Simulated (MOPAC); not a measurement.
# A MOPAC job on CH7AlBrNSi (SMILES C[N]([SiH3])[AlH][Br])

Aim: energy and gradient of CH7AlBrNSi.

The results are computed with MOPAC 23.2.5.

5 further runs of the same task are left out: 2 that didn't finish, 3 set aside as unsound or not needed.

**1. The molecule**

CH7AlBrNSi: 12 atoms, total charge 0, spin state singlet. As SMILES, `C[N]([SiH3])[AlH][Br]`. The shape comes from a force field and isn't a relaxed structure. This is one conformer, not always the lowest.

Bond lengths: C1–N2 1.436 Å, N2–Si3 1.768 Å, N2–Al4 1.940 Å, Al4–Br5 2.425 Å, C1–H6 1.165 Å, C1–H7 1.139 Å, C1–H8 1.047 Å, Si3–H9 1.520 Å, Si3–H10 1.487 Å, Si3–H11 1.483 Å, Al4–H12 1.568 Å. Some angles: C1–N2–Si3 107.5°, C1–N2–Al4 114.8°, Si3–N2–Al4 105.7°, N2–Al4–Br5 116.9°, N2–C1–H6 108.2°, N2–C1–H7 110.8°, N2–C1–H8 112.8°, N2–Si3–H9 112.1°, N2–Si3–H10 111.3°, N2–Si3–H11 111.0°.

**2. The input as written**

input.mop reads:

```
PM6-DH2X AM1 EPS=1.0 ITRY=58 CHARGE=0 SHIFT=20 ++
RSOLV=2.0 1SCF NSPA=42 DISP GRADIENTS AUX(PRECISION=9) THREADS=1
CH7AlBrNSi

C     0.000000  0    0.000000  0    0.000000  0   0   0   0
N     1.435987  1    0.000000  0    0.000000  0   1   0   0
Si    1.768333  1  107.483050  1    0.000000  0   2   1   0
Al    1.939959  1  114.838480  1 -117.228120  1   2   1   3
Br    2.425457  1  116.936440  1  -59.389390  1   4   2   1
H     1.164891  1  108.198470  1  177.056030  1   1   2   3
H     1.138697  1  104.456720  1  118.074880  1   1   6   2
H     1.046897  1  111.207430  1 -117.386790  1   1   7   6
H     1.520166  1  112.110770  1  -61.816590  1   3   2   1
H     1.486768  1  107.163600  1  122.415070  1   3   9   2
H     1.482985  1  107.770510  1 -115.155330  1   3  10   9
H     1.568177  1  122.276850  1  115.203740  1   4   2   1
```

Run with:

```
$ mopac input.mop
```

input.out:

```text
MOPAC v23.2.5
AM1 CALCULATION RESULTS

 *  AM1        - The AM1 Hamiltonian to be used
 *  PM6-DH2X   - CORRECT DISPERSION, HALOGEN AND HYDROGEN BOND TERMS USING PM6-DH2X
 *
 *
 *
 *                 CHARGE ON SYSTEM = 0
 *
 *
 *
 *  EPS=1.0    - USE COSMO IMPLICIT SOLVATION MODEL
 *  RSOLV=  2.000
 *  NSPA=   42
 *  1SCF       - DO 1 SCF AND THEN STOP
 *  THREADS=1  - MULTI-THREADING NOT USED
 *  SHIFT      - A DAMPING FACTOR OF   20.00 DEFINED
 *  ITRY=      - DO A MAXIMUM OF    58 ITERATIONS FOR SCF
 *  AUX        - OUTPUT AUXILIARY INFORMATION
 *  GRADIENTS  - ALL GRADIENTS TO BE PRINTED
 *  DISP       - PRINT DISPERSION AND HYDROGEN BOND ENERGIES

           ONLY ONE OF MNDO, MNDOD, AM1, PM3, RM1, PM6, PM7, PM8, AND INDO ALLOWED

          IMPOSSIBLE OPTION REQUESTED
 *
 *  Errors detected in keywords.  Job stopped here to avoid wasting time.
 *

 *                                                                            *
 *     Error and normal termination messages reported in this calculation     *
 *                                                                            *
 * IMPOSSIBLE OPTION REQUESTED                                                *
 * JOB ENDED NORMALLY                                                         *
 *                                                                            *

 TOTAL JOB TIME:             0.00 SECONDS

 == MOPAC DONE ==
```

Run time: 0.02 s. Hardware: 1 thread of Arm Neoverse N1, shared host.

**3. Diagnosis**

The program refused the input.

The log says `IMPOSSIBLE OPTION REQUESTED`. Cause: the input asks for two things that clash.
